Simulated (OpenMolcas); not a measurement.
# A workflow on [CuClF3]2− ([CuF3Cl]2-)

Aim: a series of 10 runs (ROHF/ANO-R0, CASSCF(15,8)/ANO-R1, CASPT2(15,8)/ANO-R1, SC-NEVPT2(15,8)/ANO-R1, MC-PDFT[ftLSDA](15,8)/ANO-R1, CASPT2[IPEA 0](15,8)/ANO-R1) of [CuClF3]2− ([CuF3Cl]2-). 

The results are computed with OpenMolcas 26.06.

## Step 1: The structure to begin with

The species is [CuClF3]2− (5 atoms), meant as a doublet with charge -2. SMILES: `[F][Cu-2]([F])([F])[Cl]`. Geometry: a GFN2-xTB relaxation, a rough one for these elements and not checked as a minimum.

Bond lengths: Cu1–F2 1.848 Å, Cu1–F3 1.916 Å, Cu1–F4 1.848 Å, Cu1–Cl5 2.147 Å. Angles: F2–Cu1–F3 100.6°, F2–Cu1–F4 131.8°, F2–Cu1–Cl5 101.5°, F3–Cu1–F4 100.9°, F3–Cu1–Cl5 123.7°, F4–Cu1–Cl5 101.4°.

## Step 2: The energy at ROHF/ANO-R0 (sfX2C) (run 1)

struct.xyz reads:

```xyz
5

Cu    -0.000430     0.039790     0.079350
F      1.687060     0.073570     0.831240
F      0.022600     1.679950    -0.910030
F     -1.685960     0.110200     0.833430
Cl    -0.023280    -1.903500    -0.833990
```

step1.input reads:

```
&GATEWAY
Coord=struct.xyz
Basis=ANO-R0
Group=NoSym
&SEWARD
&SCF
UHF
Charge=-2
Spin=2
PrOrbitals=1
&RASSCF
FileOrb=$Project.UnaOrb
Spin=2
Nactel=1 0 0
Inactive=37
Ras2=1
OutOrbitals=Canonical
OrbListing=NoCore
```

Started as:

```sh
$ export MOLCAS_MEM=1860
$ pymolcas step1.input > step1.log
```

What it wrote (excerpt; [...] marks lines left out):

```text
--- Start Module: gateway ---
[...]
--- Stop Module: gateway /rc=_RC_ALL_IS_WELL_ ---
[...]
      Basis functions           39
[...]
--- Start Module: scf ---
[...]
       Convergence after  27 Iterations
[...]
::    Total SCF energy                              -2411.8616374742
[...]
      Total spin, S                                     0.5221393131
[...]
--- Stop Module: scf /rc=_RC_ALL_IS_WELL_ ---
[...]
--- Start Module: rasscf ---
[...]
      Number of active orbitals                  1
[...]
      Spin quantum number                      0.5
[...]
      Active orbitals                            1
[...]
      Number of CSFs                             1
[...]
      Number of root(s) required                 1
[...]
      Convergence after 16 iterations
[...]
      printout of CI-coefficients larger than  0.05 for root  1
      energy=   -2411.855024
      conf/sym  1     Coeff  Weight
             1  u   1.00000 1.00000
      Natural orbitals and occupation numbers for root  1
      sym 1:   1.000000
      ************************************************************************************************************************
      *                                                    Final results                                                     *
[...]
::    RASSCF root number  1 Total energy:  -2411.85502446
[...]
      Total electronic charge=   75.000000
      Total            charge=   -2.000000
[...]
      Dipole Moment (debye):
      Origin of the operator (angstrom)=   -0.0025   -0.1850   -0.0635
                   X=  8.6657E-03               Y=  8.2009E-01               Z=  3.3278E-01           Total=  8.8508E-01
      Center of Charge (angstrom)
[...]
--- Stop Module: rasscf /rc=_RC_ALL_IS_WELL_ ---
[...]
```

Run time: 6.6 s. Hardware: 1 thread of Arm Neoverse V1, shared host; peak memory 0.41 GiB.

## Step 3: The excited states at CASSCF(15,8)/ANO-R1 (sfX2C, RICD fitting, 8 states averaged) (run 2)

struct.xyz is that of step 2.

step2.input reads:

```
>>> EXPORT MOLCAS_PRINT=2
&GATEWAY
Coord = struct.xyz
Basis = ANO-R0
Group = NoSym
&SEWARD
&RASSCF
FileOrb = $CurrDir/step1.RasOrb
Alter = 6
1 22 31
1 23 32
1 24 33
1 25 34
1 26 35
1 27 36
Spin = 2
Nactel = 15 0 0
Inactive = 30
Ras2 = 8
CIRoot = 8 8 1
OrbListing = Nothing
>>> COPY $Project.RunFile RUNFIL1
>>> COPY $Project.RasOrb INPORB
&GATEWAY
Coord = struct.xyz
Basis = ANO-R1
Group = NoSym
RICD
&SEWARD
>>> COPY $Project.RunFile RUNFIL2
&EXPBAS
&RASSCF
FileOrb = $Project.ExpOrb
Spin = 2
Nactel = 15 0 0
Inactive = 30
Ras2 = 8
CIRoot = 8 8 1
OrbListing = NoCore
OrbAppear = Compact
```

Started as:

```sh
$ export MOLCAS_MEM=1860
$ pymolcas step2.input > step2.log
```

What it wrote:

```text
--- Start Module: gateway ---

                                              &GATEWAY

                       available to each process: 1.9 GB of memory, 1 thread

++    Symmetry information:
      ---------------------

                    Character Table for C1

                             E
                    a        1  x, y, xy, Rz, z, xz, Ry, yz, Rx, I
--

++    Basis set information:
      ----------------------

      Basis set label: CU.ANO-R...4S2P1D.

      Electronic valence basis set:
      ------------------
      Associated Effective Charge  29.000000 au
      Associated Actual Charge     29.000000 au
      Nuclear Model: Finite nucleus - Gaussian distribution
        Gaussian exponent, Xi/bohr**(-2):  2.76660E+08

      Shell  nPrim  nBasis  Cartesian Spherical Contaminant
         s      21       4        X
         p      13       2        X
         d       9       1                 X

      Basis set label: F.ANO-R...2S1P.

      Electronic valence basis set:
      ------------------
      Associated Effective Charge   9.000000 au
      Associated Actual Charge      9.000000 au
      Nuclear Model: Finite nucleus - Gaussian distribution
        Gaussian exponent, Xi/bohr**(-2):  5.35469E+08

      Shell  nPrim  nBasis  Cartesian Spherical Contaminant
         s      13       2        X
         p       8       1        X

      Basis set label: CL.ANO-R...3S2P.

      Electronic valence basis set:
      ------------------
      Associated Effective Charge  17.000000 au
      Associated Actual Charge     17.000000 au
      Nuclear Model: Finite nucleus - Gaussian distribution
        Gaussian exponent, Xi/bohr**(-2):  3.84638E+08

      Shell  nPrim  nBasis  Cartesian Spherical Contaminant
         s      17       3        X
         p      11       2        X
--

++    Molecular structure info:
      -------------------------

                    ************************************************
                    **** Cartesian Coordinates / bohr, angstrom ****
                    ************************************************

     Center  Label                x              y              z                     x              y              z
        1      CU1             -0.000813       0.075192       0.149950             -0.000430       0.039790       0.079350
        2      F2               3.188081       0.139027       1.570816              1.687060       0.073570       0.831240
        3      F3               0.042708       3.174645      -1.719707              0.022600       1.679950      -0.910030
        4      F4              -3.186003       0.208248       1.574954             -1.685960       0.110200       0.833430
        5      CL5             -0.043993      -3.597094      -1.576013             -0.023280      -1.903500      -0.833990

                    ***************************************
                    *    InterNuclear Distances / bohr    *
                    ***************************************

               1 CU1           2 F2            3 F3            4 F4            5 CL5
    1 CU1      0.000000
    2 F2       3.491702        0.000000
    3 F3       3.619962        5.471371        0.000000
    4 F4       3.491959        6.374461        5.484422        0.000000
    5 CL5      4.057893        5.857255        6.773818        5.855036        0.000000

                    *******************************************
                    *    InterNuclear Distances / angstrom    *
                    *******************************************

               1 CU1           2 F2            3 F3            4 F4            5 CL5
    1 CU1      0.000000
    2 F2       1.847729        0.000000
    3 F3       1.915601        2.895325        0.000000
    4 F4       1.847865        3.373220        2.902231        0.000000
    5 CL5      2.147344        3.099526        3.584550        3.098351        0.000000
--

            Nuclear Potential Energy            460.20380105 au

--- Stop Module: gateway /rc=_RC_ALL_IS_WELL_ ---

--- Start Module: seward ---

                                              &SEWARD

                       available to each process: 1.9 GB of memory, 1 thread

               SEWARD will generate:
                  Multipole Moment integrals up to order  2
                  Kinetic Energy integrals
                  Nuclear Attraction integrals (finite nuclei - Gaussian type)
                  One-Electron Hamiltonian integrals
                  Velocity integrals
                  Relativistic X2C integrals
                  Orbital angular momentum around ( -0.0048  -0.3496  -0.1200 )
                  Velocity quadrupole around ( -0.0048  -0.3496  -0.1200 )
                  Atomic mean-field integrals
                  Two-Electron Repulsion integrals

                   Integrals are discarded if absolute value <: 1.00E-14
                   Integral cutoff threshold is set to       <: 1.00E-16

            Nuclear Potential Energy            460.20380105 au

      Basis set specifications :
      Symmetry species         a
      Basis functions           39

--- Stop Module: seward /rc=_RC_ALL_IS_WELL_ ---
--- Module seward spent 3 seconds ---

--- Start Module: rasscf ---

                                              &RASSCF

                       available to each process: 1.9 GB of memory, 1 thread

      Header of the ONEINT file:
      --------------------------

      OrdInt status: non-squared

[... 86 lines left out ...]
                                         RASSCF iterations: Energy and convergence statistics
[... 21 lines left out ...]
      printout of CI-coefficients larger than  0.05 for root  1
[... 9 lines left out ...]
      printout of CI-coefficients larger than  0.05 for root  2
[... 9 lines left out ...]
      printout of CI-coefficients larger than  0.05 for root  3
[... 8 lines left out ...]
      printout of CI-coefficients larger than  0.05 for root  4
[... 8 lines left out ...]
      printout of CI-coefficients larger than  0.05 for root  5
[... 10 lines left out ...]
      printout of CI-coefficients larger than  0.05 for root  6
[... 10 lines left out ...]
      printout of CI-coefficients larger than  0.05 for root  7
[... 8 lines left out ...]
      printout of CI-coefficients larger than  0.05 for root  8
[... 7 lines left out ...]
      Natural orbitals and occupation numbers for root  1
[... 8 lines left out ...]
      Natural orbitals and occupation numbers for root  4
[... 8 lines left out ...]
      Natural orbitals and occupation numbers for root  7
[... 9 lines left out ...]
++    Final optimization conditions:
[... 16 lines left out ...]
::    RASSCF root number  1 Total energy:  -2411.85226890
[... 2 lines left out ...]
::    RASSCF root number  4 Total energy:  -2411.77835300
[... 2 lines left out ...]
::    RASSCF root number  7 Total energy:  -2411.70310428
[... 30 lines left out ...]
      Dipole Moment (debye):
[... 211 lines left out ...]
      Von Neumann Entropy (Root   3) =  0.50000
[... 144 lines left out ...]
      Dipole Moment (debye):
[... 211 lines left out ...]
      Von Neumann Entropy (Root   6) =  0.50000
[... 149 lines left out ...]
      Dipole Moment (debye):
[... 209 lines left out ...]
      Natural orbitals for root   1 are written to the RASORB.1 file
[... 2 lines left out ...]
      Natural orbitals for root   4 are written to the RASORB.4 file
[... 2 lines left out ...]
      Natural orbitals for root   7 are written to the RASORB.7 file
[... 2 lines left out ...]
      Spin density orbitals for root   2 are written to the SPDORB.2 file
[... 2 lines left out ...]
      Spin density orbitals for root   5 are written to the SPDORB.5 file
[... 2 lines left out ...]
      Spin density orbitals for root   8 are written to the SPDORB.8 file
[... 257 lines left out ...]
                                         RASSCF iterations: Energy and convergence statistics
[... 21 lines left out ...]
      printout of CI-coefficients larger than  0.05 for root  1
[... 10 lines left out ...]
      printout of CI-coefficients larger than  0.05 for root  2
[... 10 lines left out ...]
      printout of CI-coefficients larger than  0.05 for root  3
[... 8 lines left out ...]
      printout of CI-coefficients larger than  0.05 for root  4
[... 8 lines left out ...]
      printout of CI-coefficients larger than  0.05 for root  5
[... 9 lines left out ...]
      printout of CI-coefficients larger than  0.05 for root  6
[... 9 lines left out ...]
      printout of CI-coefficients larger than  0.05 for root  7
[... 9 lines left out ...]
      printout of CI-coefficients larger than  0.05 for root  8
[... 10 lines left out ...]
      Natural orbitals and occupation numbers for root  1
[... 8 lines left out ...]
      Natural orbitals and occupation numbers for root  4
[... 8 lines left out ...]
      Natural orbitals and occupation numbers for root  7
[... 9 lines left out ...]
++    Final optimization conditions:
[... 16 lines left out ...]
::    RASSCF root number  1 Total energy:  -2412.77864167
[... 2 lines left out ...]
::    RASSCF root number  4 Total energy:  -2412.74802413
[... 2 lines left out ...]
::    RASSCF root number  7 Total energy:  -2412.44508730
[... 115 lines left out ...]
      Dipole Moment (debye):
[... 207 lines left out ...]
      Von Neumann Entropy (Root   3) =  0.50000
[... 150 lines left out ...]
      Dipole Moment (debye):
[... 208 lines left out ...]
      Von Neumann Entropy (Root   6) =  0.50000
[... 152 lines left out ...]
      Dipole Moment (debye):
[... 81 lines left out ...]
      NBO located      1.000 non-bonded electrons on atom CL5
      NBO located      1.000 non-bonded electrons on atom CL5
      NBO located      1.000 non-bonded electrons on atom CL5
      NBO located      1.000 non-bonded electrons on atom CL5
      The remaining   10.779 electrons are to be considered as diffuse
--

--

      Von Neumann Entropy (Root   8) =  0.50000

      Mulliken population analysis for root number:  8
      -----------------------------------------------

++    Molecular charges:
      ------------------

      Mulliken charges per centre and basis function type
      ---------------------------------------------------

                CU1     F2      F3      F4      CL5
      1s       2.0000  2.0000  2.0000  2.0000  2.0000
      2s       2.0000  1.9682  1.9799  1.9682  2.0000
      2px      2.0000  1.8858  1.9713  1.8856  2.0000
[... 30 lines of this table left out ...]
      N-E      0.5487 -0.8305 -0.0083 -0.8305 -0.8794

      Total electronic charge=   75.000000

      Total            charge=   -2.000000
--

      Expectation values of various properties for root number:  8
      -----------------------------------------------------------

++    Molecular properties:
      ---------------------

      Charge (e):
                      =   -2.0000
      Dipole Moment (debye):
      Origin of the operator (angstrom)=   -0.0025   -0.1850   -0.0635
                   X=  7.1103E-02               Y=  5.7135E+00               Z= -3.4888E+00           Total=  6.6949E+00
      Center of Charge (angstrom)
                     X=   -0.00803247               Y=   -0.64100256               Z=    0.34730826
      Quadrupole Moment (debye*angstrom):
      Origin of the operator (angstrom)=   -0.0025   -0.1850   -0.0635
                  XX= -6.4707E+01              XY=  1.0546E-01              XZ= -8.4502E-02              YY= -5.4046E+01
                  YZ= -8.2759E+00              ZZ= -5.0647E+01
      In traceless form (debye*angstrom)
                  XX= -1.2361E+01              XY=  1.5818E-01              XZ= -1.2675E-01              YY=  3.6307E+00
                  YZ= -1.2414E+01              ZZ=  8.7301E+00
--

      Mulliken spin population analysis for root number:  8
      ---------------------------------------------------

++    Molecular charges:
      ------------------

      Mulliken spin population per centre and basis function type
      ---------------------------------------------------

                CU1     F2      F3      F4      CL5
      1s       0.0000 -0.0000 -0.0000 -0.0000  0.0000
      2s      -0.0000  0.0000 -0.0000  0.0000  0.0000
      2px     -0.0000  0.0021  0.0002  0.0022 -0.0000
[... 28 lines of this table left out ...]
      Total    0.0722  0.0054  0.8992  0.0052  0.0181

      Total electronic spin=    1.000000
--

      LoProp population analysis for root number:  8
      -----------------------------------------------

++    LoProp analysis:
      ----------------

++    Static properties:
      ------------------

      LoProp Charges per center

                   CU1      F2       F3       F4       CL5
      Nuclear     29.0000   9.0000   9.0000   9.0000  17.0000
      Electronic -28.3539  -9.8785  -9.0277  -9.8786 -17.8613

      Total        0.6461  -0.8785  -0.0277  -0.8786  -0.8613
--

      Natural Bond Order analysis for root number:  8

++    Natural Bond Order analysis
      ---------------------------
      Based on LoProp computed density
      -------------------------------------------------------------------------------------
      Atom A       Atom B       Bond Order
      -------------------------------------------------------------------------------------
      NBO located      0.943 non-bonded electrons on atom CU1
      NBO located      1.010 non-bonded electrons on atom CU1
      NBO located      0.986 non-bonded electrons on atom CU1
      NBO located      0.986 non-bonded electrons on atom CU1
      NBO located      0.990 non-bonded electrons on atom CU1
      NBO located      0.994 non-bonded electrons on atom CU1
      NBO located      0.995 non-bonded electrons on atom CU1
      NBO located      0.995 non-bonded electrons on atom CU1
      NBO located      0.997 non-bonded electrons on atom CU1
      NBO located      1.000 non-bonded electrons on atom CU1
      NBO located      1.000 non-bonded electrons on atom CU1
      NBO located      1.000 non-bonded electrons on atom CU1
      NBO located      1.000 non-bonded electrons on atom CU1
      NBO located      1.000 non-bonded electrons on atom CU1
      NBO located      0.949 non-bonded electrons on atom F2
      NBO located      1.000 non-bonded electrons on atom F2
      NBO located      1.000 non-bonded electrons on atom F3
      NBO located      0.992 non-bonded electrons on atom F3
      NBO located      0.949 non-bonded electrons on atom F4
      NBO located      1.000 non-bonded electrons on atom F4
      NBO located      0.935 non-bonded electrons on atom CL5
      NBO located      1.020 non-bonded electrons on atom CL5
      NBO located      1.000 non-bonded electrons on atom CL5
      NBO located      1.000 non-bonded electrons on atom CL5
      NBO located      1.000 non-bonded electrons on atom CL5
      NBO located      1.000 non-bonded electrons on atom CL5
      NBO located      1.000 non-bonded electrons on atom CL5
      The remaining   10.791 electrons are to be considered as diffuse
--

--

      Average orbitals are written to the RASORB file
      Natural orbitals for root   1 are written to the RASORB.1 file
      Natural orbitals for root   2 are written to the RASORB.2 file
      Natural orbitals for root   3 are written to the RASORB.3 file
      Natural orbitals for root   4 are written to the RASORB.4 file
      Natural orbitals for root   5 are written to the RASORB.5 file
      Natural orbitals for root   6 are written to the RASORB.6 file
      Natural orbitals for root   7 are written to the RASORB.7 file
      Natural orbitals for root   8 are written to the RASORB.8 file
      Spin density orbitals for root   1 are written to the SPDORB.1 file
      Spin density orbitals for root   2 are written to the SPDORB.2 file
      Spin density orbitals for root   3 are written to the SPDORB.3 file
      Spin density orbitals for root   4 are written to the SPDORB.4 file
      Spin density orbitals for root   5 are written to the SPDORB.5 file
      Spin density orbitals for root   6 are written to the SPDORB.6 file
      Spin density orbitals for root   7 are written to the SPDORB.7 file
      Spin density orbitals for root   8 are written to the SPDORB.8 file

--- Stop Module: rasscf /rc=_RC_ALL_IS_WELL_ ---
           step2.rasscf.molden.7 step2.rasscf.molden.8 step2.LoProp.molden step2.RasOrb step2.RasOrb.1 step2.RasOrb.2 step2.RasOrb.3 step2.RasOrb.4 step2.RasOrb.5 step2.RasOrb.6
           step2.RasOrb.7 step2.RasOrb.8 step2.rasscf.h5 step2.SpdOrb.1 step2.SpdOrb.2 step2.SpdOrb.3 step2.SpdOrb.4 step2.SpdOrb.5 step2.SpdOrb.6 step2.SpdOrb.7 step2.SpdOrb.8
           xmldump
--- Module rasscf spent 11 seconds ---

.##################.
.# Happy landing! #.
.##################.

    Timing: Wall=27.80 User=24.97 System=2.79
```

It took 28 s on 1 thread of Arm Neoverse V1, shared host; peak memory 0.41 GiB.

The roots found:

| excited state | energy (eV) |
| --- | --- |
| 1 | 0.597 |
| 2 | 0.761 |
| 3 | 0.833 |
| 4 | 1.098 |
| 5 | 8.978 |
| 6 | 9.076 |
| 7 | 9.454 |

Runs 3 to 9 aren't shown in full; the table further down has their settings and results.

[end of part 1 of 2]
